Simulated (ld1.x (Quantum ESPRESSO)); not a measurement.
**A TM potential for thulium, from input to tests**

Aim: build the potential from the settings below, then test how well it stands in for the atom: other configurations, scattering, ghost states and the plane-wave cutoff that it needs.

Method: ld1.x (Quantum ESPRESSO) 7.5, PBE, scalar-relativistic.

## 1. Settings

The settings as typed:

| Item | Value |
| --- | --- |
| element | thulium (Tm, Z = 69) |
| type | norm-conserving Troullier–Martins (Kleinman–Bylander form) |
| frozen core | [Xe] |
| valence charge | 15 |
| reference configuration | 4f13 5d0 6s1.75 6p0.25 |
| partial waves | 6s (bound): rc 2.35 bohr; 6p (bound): rc 3.15 bohr; 5d (bound, empty): rc 3.10 bohr; 4f (bound): rc 1.30 bohr |
| local potential | all-electron potential smoothed inside 1.65 bohr (lloc = -2) |
| core correction | Bessel-smoothed model core inside 0.60 bohr |

The nodes and maxima of the atom's own shells, from an earlier all-electron run, set the scale for the radii.

All-electron outer shells of the reference configuration (PBE, scalar-relativistic, ld1.x):

```json
{"shell": "5s", "level (eV)": "-53.79", "outermost node (bohr)": "0.59", "outermost maximum (bohr)": "1.10"}
{"shell": "5p", "level (eV)": "-27.32", "outermost node (bohr)": "0.63", "outermost maximum (bohr)": "1.26"}
{"shell": "6s", "level (eV)": "-4.11", "outermost node (bohr)": "1.49", "outermost maximum (bohr)": "3.29"}
{"shell": "4f", "level (eV)": "-3.50", "outermost node (bohr)": "–", "outermost maximum (bohr)": "0.50"}
{"shell": "6p", "level (eV)": "-1.31", "outermost node (bohr)": "1.84", "outermost maximum (bohr)": "4.67"}
{"shell": "5d", "level (eV)": "-1.07", "outermost node (bohr)": "0.72", "outermost maximum (bohr)": "2.10"}
```

## 2. The generation run

Tm.in

```
 &input
   title='Tm', zed=69., rel=1, dft='PBE', iswitch=3,
   config='[Xe] 4f13 5d0 6s1.75 6p0.25',
   nld=4, rlderiv=3.40, eminld=-2.0, emaxld=5.0, deld=0.02
 /
 &inputp
   pseudotype=2, tm=.true., lloc=-2, rcloc=1.65,
   nlcc=.true., new_core_ps=.true., rcore=0.60,
   file_pseudopw='Tm.UPF', file_wfcaegen='ae.wfc', file_wfcncgen='nc.wfc', file_beta='beta', file_chi='chi'
 /
4
6S  1  0   1.75   0.00  2.35  2.35  0.0
6P  2  1   0.25   0.00  3.15  3.15  0.0
5D  3  2   0.00   0.00  3.10  3.10  0.0
4F  4  3  13.00   0.00  1.30  1.30  0.0
 &test
   configts(1)='4f13 5d0 6s1.75 6p0.25'
 /
```

Command:

```console
$ ld1.x < Tm.in > Tm.out
```

Output in Tm.out (without the banner and most projector matrices):

```text
     Program LD1 v.7.5
     --------------------------- All-electron run ----------------------------

     Tm
     scalar relativistic calculation

     atomic number is 69.00
     dft =PBE   lsd =0 sic =0 latt =0  beta=0.20 tr2=1.0E-14
     Exchange-correlation= PBE
                           (   1   4   3   4   0   0   0)
     mesh =1269 r(mesh) = 101.07810 a.u. xmin = -7.00 dx = 0.01250
     1 Ry =  13.60569312 eV, c = 137.03599908

     n l     nl                  e(Ry)          e(Ha)          e(eV)
     1 0     1S 1( 2.00)     -4357.9009     -2178.9504    -59292.2617
     2 0     2S 1( 2.00)      -735.2619      -367.6310    -10003.7479
     2 1     2P 1( 6.00)      -649.1288      -324.5644     -8831.8479
     3 0     3S 1( 2.00)      -165.2686       -82.6343     -2248.5934
     3 1     3P 1( 6.00)      -139.1915       -69.5957     -1893.7964
     4 0     4S 1( 2.00)       -32.5790       -16.2895      -443.2606
     4 1     4P 1( 6.00)       -24.0125       -12.0062      -326.7061
     3 2     3D 1(10.00)      -107.0219       -53.5110     -1456.1075
     5 0     5S 1( 2.00)        -3.9537        -1.9768       -53.7928
     5 1     5P 1( 6.00)        -2.0077        -1.0038       -27.3161
     4 2     4D 1(10.00)       -12.6423        -6.3211      -172.0068
     4 3     4F 1(13.00)        -0.2569        -0.1284        -3.4948
     5 2     5D 1( 0.00)        -0.0786        -0.0393        -1.0688
     6 0     6S 1( 1.75)        -0.3022        -0.1511        -4.1121
     6 1     6P 1( 0.25)        -0.0961        -0.0480        -1.3073

     final scf error:  4.8E-15 reached in  30 iterations

     Etot =  -27134.896325 Ry,  -13567.448163 Ha, -369189.072326 eV

     Ekin =   29498.005146 Ry,   14749.002573 Ha,  401340.805753 eV
     Encl =  -66696.566852 Ry,  -33348.283426 Ha, -907453.020944 eV
     Eh   =   10633.922046 Ry,    5316.961023 Ha,  144681.880057 eV
     Exc  =    -570.256666 Ry,    -285.128333 Ha,   -7758.737192 eV

     normalization and overlap integrals

     s(1S/1S) =  1.000000  <r> =   0.0200  <r2> =    0.0005  r(max) =   0.0126
     s(2S/2S) =  1.000000  <r> =   0.0849  <r2> =    0.0085  r(max) =   0.0718
     s(2P/2P) =  1.000000  <r> =   0.0754  <r2> =    0.0069  r(max) =   0.0588
     s(3S/3S) =  1.000000  <r> =   0.2209  <r2> =    0.0558  r(max) =   0.2026
     s(3P/3P) =  1.000000  <r> =   0.2203  <r2> =    0.0562  r(max) =   0.2001
     s(4S/4S) =  1.000000  <r> =   0.4978  <r2> =    0.2798  r(max) =   0.4623
     s(4P/4P) =  1.000000  <r> =   0.5284  <r2> =    0.3178  r(max) =   0.4860
     s(3D/3D) =  1.000000  <r> =   0.1999  <r2> =    0.0469  r(max) =   0.1638
     s(5S/5S) =  1.000000  <r> =   1.2303  <r2> =    1.7069  r(max) =   1.0952
     s(5P/5P) =  1.000000  <r> =   1.4728  <r2> =    2.4787  r(max) =   1.2566
     s(4D/4D) =  1.000000  <r> =   0.5716  <r2> =    0.3796  r(max) =   0.4983
     s(4F/4F) =  1.000001  <r> =   0.8103  <r2> =    0.9250  r(max) =   0.4983
     s(5D/5D) =  1.000000  <r> =   3.6474  <r2> =   17.6261  r(max) =   2.0978
     s(6S/6S) =  1.000000  <r> =   3.9432  <r2> =   17.7724  r(max) =   3.2900
     s(6P/6P) =  1.000000  <r> =   5.8288  <r2> =   39.5153  r(max) =   4.6688

     ------------------------ End of All-electron run ------------------------

     --------------------- Generating NC pseudopotential ---------------------

      Generating local potential from pseudized AE potential:
      Matching radius rcloc =   1.6500
      Enforcing V''(0)=0 (lloc=-2)

      Local pseudo, rcloc= 1.634 Estimated cut-off energy=    11.93 Ry

      Computing core charge for nlcc:

       r > 0.60 : true rho core
      Core charge pseudized with two Bessel functions
      Integrated core pseudo-charge :  35.00

      Wfc   6S  rcut= 2.377  Using Troullier-Martins method

      Wfc   6P  rcut= 3.130  Using Troullier-Martins method

      Wfc   5D  rcut= 3.130  Using Troullier-Martins method

      Wfc   4F  rcut= 1.305  Using Troullier-Martins method

     ------------------- End of pseudopotential generation -------------------

     [... the all-electron block is printed once more ...]


     Computing logarithmic derivative in   3.39452
     Computing logarithmic derivative in   3.39452
     Computing the partial wave expansion
     R is outside the sphere for l=    0 j= 0.00
     R is outside the sphere for l=    1 j= 0.00
     R is outside the sphere for l=    2 j= 0.00
     R is outside the sphere for l=    3 j= 0.00

     ---------------------- Testing the pseudopotential ----------------------

     Tm
     scalar relativistic calculation

     atomic number is 69.00   valence charge is 15.00
     dft =PBE   lsd =0 sic =0 latt =0  beta=0.20 tr2=1.0E-14
     mesh =1269 r(mesh) = 101.07810 xmin = -7.00 dx = 0.01250

     n l     nl             e AE (Ry)        e PS (Ry)    De AE-PS (Ry)
     4 3     4F   1(13.00)       -0.25686       -0.25686       -0.00000
     3 2     5D   1( 0.00)       -0.07855       -0.07855       -0.00000
     1 0     6S   1( 1.75)       -0.30223       -0.30223       -0.00000
     2 1     6P   1( 0.25)       -0.09608       -0.09608       -0.00000

     eps = 6.3E-15  iter = 13

     Etot =  -27134.896325 Ry,  -13567.448163 Ha, -369189.072326 eV
     Etotps =  -325.836818 Ry,    -162.918409 Ha,   -4433.235757 eV

     Ekin =     429.814956 Ry,     214.907478 Ha,    5847.930396 eV
     Encl =    -451.119513 Ry,    -225.559756 Ha,   -6137.793652 eV
     Ehrt =     199.722514 Ry,      99.861257 Ha,    2717.363235 eV
     Ecxc =    -171.097024 Ry,     -85.548512 Ha,   -2327.893602 eV
     (Ecc =    -125.490914 Ry,     -62.745457 Ha,   -1707.390872 eV)
     Epseu=    -333.157752 Ry,    -166.578876 Ha,   -4532.842134 eV

     ---------------------- End of pseudopotential test ----------------------
```

Wall time 2.9 s (1 thread of Neoverse-V2, shared host). (Generation and the later configuration tests together.)

All-electron and pseudo partial waves u(r) = r·R(r), from the program's wave files:

```tsv
r (bohr)	6p AE	6p PS
0.158	-0.0653	0.0027
0.315	0.0602	0.0104
0.473	0.0859	0.0222
0.630	-0.0035	0.0368
0.788	-0.0979	0.0526
0.945	-0.1551	0.0680
1.102	-0.1734	0.0819
1.260	-0.1614	0.0939
1.418	-0.1291	0.1043
1.575	-0.0850	0.1137
1.732	-0.0350	0.1233
1.890	0.0173	0.1347
2.047	0.0686	0.1488
2.205	0.1181	0.1671
2.362	0.1641	0.1901
2.520	0.2068	0.2178
2.678	0.2457	0.2490
2.835	0.2806	0.2811
2.992	0.3118	0.3118
3.150	0.3397	0.3397
3.308	0.3641	0.3641
3.465	0.3850	0.3850
3.622	0.4027	0.4027
3.780	0.4175	0.4175
3.938	0.4293	0.4293
4.095	0.4383	0.4383
```

[end of part 1 of 2]
